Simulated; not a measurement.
# Cr3GeN: a trial structure relaxed, part 3 of 4

Where does Cr3GeN go from the start given, cubic perovskite type (Pm-3m, No. 221)?

DFT PBE, scalar-relativistic, plane waves, PAW. The steps go on from the part before.

## (8) Full relaxation (the lower structure)

Input file input.yaml:

```yaml
crystal:
  lattice:
    - [3.8012048695, 0.0, 0.0]
    - [0.0, 3.8012048695, 0.0]
    - [0.0, 0.0, 3.8803615414]
  atoms:
    - { symbol: Cr, position: [0.0, 0.5, 0.0630972816], spin: 0.5 }
    - { symbol: Cr, position: [0.0, 0.0, 0.5], spin: -0.67 }
    - { symbol: Cr, position: [0.5, 0.0, 0.9369027184], spin: 0.5 }
    - { symbol: Ge, position: [0.5, 0.5, 0.5] }
    - { symbol: "N", position: [0.0, 0.0, 0.0] }
basis:
  ecutwfc: 420
kpoints:
  mp_grid: { grid: [10, 10, 10] }
hamiltonian:
  xc: pbe
scf:
  occupations: { method: gaussian, width: 0.1 }
output:
  forces: true
  stress: true
  eigenvalues: true
  populations: true
magnetization:
  spin_polarized: true
relax:
  adjacent_minimum: "off"
  f_tol: 0.01
  max_steps: 80
  cell: { stress_tol: 0.05 }
```

Started as:

```bash
$ dft run input.yaml --threads 1 --pin off --max-ram 2560MiB --backend cpu --events-out ev --progress --plain --runs-dir out
```

The program printed:

```text
Warning: RAYON_NUM_THREADS=1 ignored (pool sized by the plan → 1); use --threads N
Engine: dft, aarch64-unknown-linux-gnu
Pseudopotentials: kind: paw
Pseudopotential: Cr, paw, valence charge 14, recommended cutoff 420 eV (normal), Cr.paw
Pseudopotential: Ge, paw, valence charge 14, recommended cutoff 420 eV (normal), Ge.paw
Pseudopotential: N, paw, valence charge 5, recommended cutoff 420 eV (normal), N.paw
Functional definition: PBE
  parameter kappa = 0.804
  parameter beta = 0.06672455060314922
  exchange = pbe_x(kappa = kappa, mu = beta*pi^2/3)
  correlation = pbe_c(beta = beta)
Crystal: 5 atoms, lattice volume = 56.068 Å³
Basis set: ecut = 420 eV, 1069 PW (Γ), exchange–correlation on 54×54×54 points (8 copies of the dense FFT grid, shifted against one another)
Bands: 38, of which v1, the nominal top of the filled ones, is band 31 counted from 1 (30 counted from 0)
Symmetry: 8 space group operations
Space group: P-4m2 (ITA 115), of the structure as read, at distance tolerance 3.8e-5 Å
Magnetic group: BNS 115.283 (UNI 943), of the structure as read, at distance tolerance 3.8e-5 Å
k-points: 126 of 1000 (time reversal used)
Non-local potential: Cr, projectors of the file, l = 0: 3, l = 1: 2, l = 2: 3, l = 3: 1
Non-local potential: Ge, projectors of the file, l = 0: 2, l = 1: 2, l = 2: 3, l = 3: 1
Non-local potential: N, projectors of the file, l = 0: 2, l = 1: 2, l = 2: 1
PAW form: soft (Blöchl's): semilocal exchange-correlation on the pseudo side does not see the compensation charge
PAW one-centre angular grid: Cr, 590 points (default); XC on 64 Gauss nodes
PAW one-centre angular grid: Ge, 590 points (default); XC on 64 Gauss nodes
PAW one-centre angular grid: N, 110 points (default); XC on 64 Gauss nodes
Initial density: superposition of atomic densities (chi_scale 0.1, normalization cell, long waves kept (reshape's long-wave potential 0.01 eV rms))
Starting moments: Σ|m| = 1.67 μB on 3 of 5 sites
Initial wavefunctions: pseudopotential atomic-orbital guess
Functional: x = pbe(κ = 0.804, μ = 0.2195149727645171), c = pbe(β = 0.06672455060314922)
SCF iter   1: F=—  HF=-14819.193571 eV  |F-HF|=—  |Δ(HF+E_count)|=         —  Δρ=8.73e-2 (↑8.73e-2 ↓8.54e-2)  dr2=1.73e1  dr2_m=2.37e-2  M=0.249 μB ∫|m|=1.318 μB  β_m=0.30  ethr=3.10e-3  ⟨swp⟩=5.2  Hψ=30422  notcnv=0
Mixer restart at iter 1: flushing history
preconditioner: auto → Kerker (q_TF=auto, 2.767 Å⁻¹)  [metal: Δε(μ)=0.002 eV  Ē_g=12.858 eV  σ=0.100 eV  W_gap=0.01  n_scr=18 (ndim 8)  ℏωp=30.2 eV  f_vac=0.000  D(μ)=3.72/eV (n_scr^D=32)]
spin=Collinear: Kerker preconditioning applied to the charge; magnetization (m = ρ↑ − ρ↓) channel mixes plain (no charge-response kernel on spin).
SCF iter   2: F=—  HF=-14814.700562 eV  |F-HF|=—  |Δ(HF+E_count)|=    4.49e0  Δρ=3.84e-2 (↑3.84e-2 ↓3.77e-2)  dr2=3.67e0  dr2_m=8.03e-3  M=0.251 μB ∫|m|=1.368 μB  β_m=0.40  ethr=3.10e-3  ⟨swp⟩=2.9  Hψ=20582  notcnv=0  defer=321
SCF iter   3: F=—  HF=-14813.259792 eV  |F-HF|=—  |Δ(HF+E_count)|=    1.44e0  Δρ=1.51e-2 (↑1.51e-2 ↓1.46e-2)  dr2=3.25e-1  dr2_m=2.82e-3  M=0.250 μB ∫|m|=1.393 μB  β_m=0.67  ethr=3.10e-3  ⟨swp⟩=2.1  Hψ=14716  notcnv=0  defer=302
SCF iter   4: F=—  HF=-14813.376017 eV  |F-HF|=—  |Δ(HF+E_count)|=   1.16e-1  Δρ=2.62e-3 (↑2.48e-3 ↓2.62e-3)  dr2=1.09e-2  dr2_m=9.46e-5  M=0.242 μB ∫|m|=1.393 μB  β_m=0.84  ethr=5.32e-4  ⟨swp⟩=2.4  Hψ=15566  notcnv=0  defer=302
SCF iter   5: F=—  HF=-14813.390310 eV  |F-HF|=—  |Δ(HF+E_count)|=         —  Δρ=3.06e-3 (↑3.06e-3 ↓2.84e-3)  dr2=8.34e-3  dr2_m=2.12e-3  M=0.237 μB ∫|m|=1.467 μB  β_m=0.84  ethr=1.78e-5  ⟨swp⟩=2.0  Hψ=14545  notcnv=0  defer=302
Mixer restart at iter 5: flushing history
SCF iter   6: F=—  HF=-14813.389394 eV  |F-HF|=—  |Δ(HF+E_count)|=   9.17e-4  Δρ=1.92e-3 (↑1.87e-3 ↓1.92e-3)  dr2=4.70e-3  dr2_m=3.87e-4  M=0.231 μB ∫|m|=1.486 μB  β_m=0.72  ethr=1.37e-5  ⟨swp⟩=2.0  Hψ=17955  notcnv=0  defer=304
SCF iter   7: F=—  HF=-14813.388317 eV  |F-HF|=—  |Δ(HF+E_count)|=   1.08e-3  Δρ=1.70e-3 (↑1.70e-3 ↓1.44e-3)  dr2=3.70e-4  dr2_m=1.19e-3  M=0.235 μB ∫|m|=1.525 μB  β_m=0.54  ethr=7.71e-6  ⟨swp⟩=2.0  Hψ=18929  notcnv=0  defer=294
SCF iter   8: F=—  HF=-14813.388370 eV  |F-HF|=—  |Δ(HF+E_count)|=   5.29e-5  Δρ=1.42e-3 (↑1.18e-3 ↓1.42e-3)  dr2=6.94e-5  dr2_m=8.50e-4  M=0.236 μB ∫|m|=1.570 μB  β_m=0.65  ethr=6.07e-7  ⟨swp⟩=2.1  Hψ=15592  notcnv=0  defer=294
SCF iter   9: F=—  HF=-14813.388473 eV  |F-HF|=—  |Δ(HF+E_count)|=   1.03e-4  Δρ=1.18e-3 (↑1.18e-3 ↓9.78e-4)  dr2=4.18e-5  dr2_m=5.89e-4  M=0.240 μB ∫|m|=1.637 μB  β_m=0.37  ethr=1.14e-7  ⟨swp⟩=2.2  Hψ=17162  notcnv=0  defer=294
SCF iter  10: F=—  HF=-14813.388572 eV  |F-HF|=—  |Δ(HF+E_count)|=   9.90e-5  Δρ=7.78e-4 (↑7.78e-4 ↓7.06e-4)  dr2=4.54e-5  dr2_m=2.72e-4  M=0.244 μB ∫|m|=1.709 μB  β_m=0.34  ethr=6.85e-8  ⟨swp⟩=2.4  Hψ=17561  notcnv=0  defer=294
SCF iter  11: F=—  HF=-14813.388645 eV  |F-HF|=—  |Δ(HF+E_count)|=   7.28e-5  Δρ=3.58e-4 (↑3.58e-4 ↓3.37e-4)  dr2=6.25e-6  dr2_m=6.02e-5  M=0.248 μB ∫|m|=1.786 μB  β_m=0.81  ethr=6.85e-8  ⟨swp⟩=2.6  Hψ=17663  notcnv=0  defer=295
SCF iter  12: F=—  HF=-14813.388740 eV  |F-HF|=—  |Δ(HF+E_count)|=   9.55e-5  Δρ=1.77e-4 (↑1.20e-4 ↓1.77e-4)  dr2=5.55e-5  dr2_m=5.16e-7  M=0.251 μB ∫|m|=1.859 μB  β_m=0.65  ethr=1.02e-8  ⟨swp⟩=3.0  Hψ=20331  notcnv=0  defer=295
SCF iter  13: F=—  HF=-14813.388748 eV  |F-HF|=—  |Δ(HF+E_count)|=   8.09e-6  Δρ=7.24e-5 (↑7.24e-5 ↓6.04e-5)  dr2=1.37e-5  dr2_m=9.06e-8  M=0.252 μB ∫|m|=1.862 μB  β_m=0.83  ethr=1.02e-8  ⟨swp⟩=2.0  Hψ=17155  notcnv=0  defer=295
SCF iter  14: F=—  HF=-14813.388752 eV  |F-HF|=—  |Δ(HF+E_count)|=   3.94e-6  Δρ=4.51e-5 (↑1.92e-5 ↓4.51e-5)  dr2=3.86e-6  dr2_m=1.20e-7  M=0.252 μB ∫|m|=1.858 μB  β_m=0.86  ethr=1.02e-8  ⟨swp⟩=2.1  Hψ=12443  notcnv=0  defer=295
SCF iter  15: F=—  HF=-14813.388752 eV  |F-HF|=—  |Δ(HF+E_count)|=   7.03e-7  Δρ=2.20e-5 (↑2.15e-5 ↓2.20e-5)  dr2=9.25e-7  dr2_m=1.12e-8  M=0.253 μB ∫|m|=1.861 μB  β_m=0.93  ethr=6.33e-9  ⟨swp⟩=2.1  Hψ=13321  notcnv=0  defer=295
SCF iter  16: F=—  HF=-14813.388752 eV  |F-HF|=—  |Δ(HF+E_count)|=   4.10e-7  Δρ=9.74e-6 (↑9.68e-6 ↓9.74e-6)  dr2=1.81e-7  dr2_m=5.64e-9  M=0.252 μB ∫|m|=1.861 μB  β_m=0.96  ethr=1.52e-9  ⟨swp⟩=2.1  Hψ=14197  notcnv=0  defer=295
SCF iter  17: F=—  HF=-14813.388752 eV  |F-HF|=—  |Δ(HF+E_count)|=   3.59e-8  Δρ=3.84e-6 (↑3.58e-6 ↓3.84e-6)  dr2=2.72e-8  dr2_m=3.67e-10  M=0.253 μB ∫|m|=1.861 μB  β_m=0.77  ethr=2.97e-10  ⟨swp⟩=2.1  Hψ=15546  notcnv=0  defer=295
SCF iter  18: F=-14813.388752 eV  HF=-14813.388752 eV  |F-HF|=2.85e-8  |Δ(HF+E_count)|=   4.94e-9  Δρ=3.23e-6 (↑3.05e-6 ↓3.23e-6)  dr2=2.96e-8  dr2_m=4.75e-11  M=0.253 μB ∫|m|=1.861 μB  ethr=4.46e-11  ⟨swp⟩=6.6  Hψ=30895  notcnv=0
SCF 1 converged in 18 iterations: F = -14813.388752 eV  dr2 = 2.96e-8
relax step   1: F+E_penalty+E_count = -14813.38875209 eV  Δ(F+E_penalty+E_count) = +0.000e0 eV  max|allowed force component| = 4.700e-2 eV/Å  Δτ_max = 0.0000 Å  P = +1.174 GPa  Ω = 56.068 Å³  (18 SCF iters, dr2 threshold 1.00e-7 eV, accepted)
[... 21 lines left out ...]
relax step   2: F+E_penalty+E_count = -14813.38965663 eV  Δ(F+E_penalty+E_count) = -9.045e-4 eV  max|allowed force component| = 2.836e-2 eV/Å  Δτ_max = 0.0015 Å  P = +0.532 GPa  Ω = 56.258 Å³  energy of the carried Pulay correction = -2.805e-4 eV  (11 SCF iters, dr2 threshold 5.00e-7 eV, accepted)
[... 17 lines left out ...]
relax step   3: F+E_penalty+E_count = -14813.38979510 eV  Δ(F+E_penalty+E_count) = -1.385e-4 eV  max|allowed force component| = 7.197e-3 eV/Å  Δτ_max = 0.0022 Å  P = +0.009 GPa  Ω = 56.419 Å³  energy of the carried Pulay correction = -5.174e-4 eV  (12 SCF iters, dr2 threshold 5.00e-7 eV, accepted)
[... 18 lines left out ...]
relax step   4: F+E_penalty+E_count = -14813.39031912 eV  Δ(F+E_penalty+E_count) = -5.240e-4 eV  max|allowed force component| = 7.098e-3 eV/Å  Δτ_max = 0.0000 Å  P = +0.023 GPa  Ω = 56.419 Å³  stress off target by 2.60e-2 GPa  SCF on the basis re-selected at this cell (its energy is not comparable with the rows above)  (13 SCF iters)
basis re-selected at this cell: Δ(F+E_penalty+E_count) = -5.240e-4 eV, ΔP = +0.014 GPa vs the last step (what re-selecting the basis moved, of the pressure what is left beyond the Pulay correction that the steps carried, after the strain that the cell walked since its last selection, with what the two solves' SCF thresholds leave and, on support functions, any second-order correction that the steps lacked; it is no measure of the basis error at this ecutwfc). This SCF's stress stands 2.60e-2 GPa from its target on what of the cell is left free (relax.cell.stress_tol is 5.00e-2 GPa) and its largest allowed force component is 7.10e-3 eV/Å (relax.f_tol is 1.00e-2 eV/Å): within both
SCF converged after 13 iterations
Magnetization: 0.2514 μB (30.6257 up, 30.3743 down)
Absolute magnetization: 2.1443 μB (∫|ρ↑−ρ↓|, with the PAW one-centre terms)
Spin contamination: 0.4511 ħ² per cell (⟨S²⟩ above its minimum at these occupations)
Per-site moments (μB) at R_I (Å): [(0.45875720379010243, 0.7915603350144098), (-0.7226038764464209, 0.8027714805751456), (0.4587572037901023, 0.7915603350144098), (-0.0035556355429566797, 1.0539558099494715), (-0.013441675781792277, 0.7915603350144098)]
Free energy (F): -14813.390319 eV
Harris-Foulkes:  -14813.390319 eV  (|F-HF|=1.64e-11)
Internal energy: -14813.368218 eV  (E = F + TS)
E sigma→0 (E₀):  -14813.379269 eV
Entropy (-TS):   -0.022101 eV (-4.420 meV/atom)
Fermi energy:    17.365166 eV
--- Per-component energies (eV) ---
  E_band       = -519.566651
  E_kinetic    = 1280.421265
  E_local      = -5933.519631  (includes V_loc(G=0)·N_el)
  E_nonlocal   = 705.067756
  E_hartree    = 2582.387026
  E_xc         = -556.817707
  E_vxc        = -678.708456  (∫ρ·V_xc dr)
  E_paw        = -5736.747051  (= ΣΔE_a)
  E_vpaw       = -1057.603187  (= ΣTr[D̂ρ^β])
  E_aug_tail   = 0.001552  (compensation charges beyond the density's cutoff)
  E_ewald      = -7154.161429
  E_smearing   = -0.022101  (= −TS)
  E_closure    = 0.000000  (closes the sum)
  Σ components = -14813.390319   (vs F -14813.390319, Δ=0.00e0)
--- Forces (eV/Å), atoms counted from 1 ---
  atom   1  Cr    -0.00000000    -0.00000000    -0.00709848
  atom   2  Cr    -0.00000000    -0.00000000    -0.00000000
  atom   3  Cr    -0.00000000    -0.00000000     0.00709848
  atom   4  Ge    -0.00000000     0.00000000     0.00000000
  atom   5  N     -0.00000000    -0.00000000    -0.00000000
  max |Σ_I F_I| component: 5.17e-16 eV/Å
--- Stress (GPa, compression-positive) ---
        0.020971       0.000000       0.000000
        0.000000       0.020971      -0.000000
        0.000000      -0.000000       0.026039
  P = ⅓ Tr σ = 0.0227 GPa (0.227 kbar)
--- Band table (eV; the first three rows and the last of 252) ---
  k-point 0 ↑: bands = ["-54.6661", "-54.6037", "-53.9749", "-26.2058", "-26.2058", "-26.1414", "-26.0419", "-25.8643", "-25.8643", "-25.5315", "-25.2609", "-25.2609", "-7.1594", "-7.1594", "-7.1588", "-7.1563", "-7.1542", "-0.0613", "6.6410", "12.0178", "12.3999", "12.3999", "14.4684", "14.5532", "14.6036", "14.6698", "14.6698", "16.4121", "16.4121", "16.6976", "17.7354", "18.0044", "18.4013", "18.4013", "18.5236", "18.7357", "19.4136", "19.5064"]
[... 3 lines left out ...]
--- Relaxed structure (3 steps of the walk, 3 accepted, 1 SCFs on fresh bases) ---
  F+E_penalty+E_count = -14813.39031912 eV   max|allowed force component| = 7.098e-3 eV/Å   (the final SCF, on the basis selected at the relaxed cell)
  cell:  # Å, volume = 56.4187 Å³
    - [3.8072600913471546, 0.0, -2.2952927952109522e-33]
    - [0.0, 3.8072600913471546, 0.0]
    - [-2.3430902028599764e-33, 0.0, 3.8922253603643417]
  atoms:
    - { symbol: Cr, position: [5.269295423232977e-34, 0.5, 0.062141725800063115] }
    - { symbol: Cr, position: [-2.013985510322221e-34, 0.0, 0.5] }
    - { symbol: Cr, position: [0.5, 0.0, 0.9378582741999368] }
    - { symbol: Ge, position: [0.5, 0.5, 0.5] }
    - { symbol: N, position: [5.8392913223807735e-34, 0.0, 1.1176300568058244e-20] }
--- Löwdin populations: 5 sites ---
  site symbol       q [e]    m [muB]
     0     Cr     13.6247     0.6035
     1     Cr     13.6035    -0.9283
     2     Cr     13.6247     0.6035
     3     Ge     14.2848    -0.0131
     4      N      5.6248    -0.0161
  spilling = 0.003892 (of n_electrons = 61.000000)
```

It took 7 min on 1 thread of Arm Neoverse V1, shared host; peak memory 0.67 GiB.

Step by step:

| step | E - E(step 1) (eV/cell) | largest force component (eV/Å) | pressure (GPa) | volume (Å³) |
| --- | --- | --- | --- | --- |
| 1 | 0.0000 | 0.0470 | 1.17 | 56.07 |
| 2 | -0.0009 | 0.0284 | 0.53 | 56.26 |
| 3 | -0.0010 | 0.0072 | 0.01 | 56.42 |
| 4 | -0.0016 | 0.0071 | 0.02 | 56.42 |

Step 1 is the start. Step 4 repeats the geometry before it on a plane-wave basis chosen anew for that cell, so its energy need not be comparable with the rows above.

|  | before | after | change |
| --- | --- | --- | --- |
| a (Å) | 3.801 | 3.807 | +0.2 % |
| b (Å) | 3.801 | 3.807 | +0.2 % |
| c (Å) | 3.880 | 3.892 | +0.3 % |
| volume (Å³/atom) | 11.21 | 11.28 | +0.6 % |
| shortest distance (Å) | 1.916 | 1.919 | +0.1 % |
| space group (0.01 Å) | P-4m2 | P-4m2 | same |

The run keeps the 8 symmetry operations of the start, so it could not have lowered the symmetry.

Site by site:

```tsv
atom	moment in the atom's sphere (μB)	Löwdin electrons
Cr1	0.46	13.62
Cr2	-0.72	13.60
Cr3	0.46	13.62
Ge4	0.00	14.28
N5	-0.01	5.62
```

The Löwdin counts miss 0.24 of the 61 electrons, which the atomic orbitals do not span, so they are no charges.

(Part 3 of 4 ends here.)
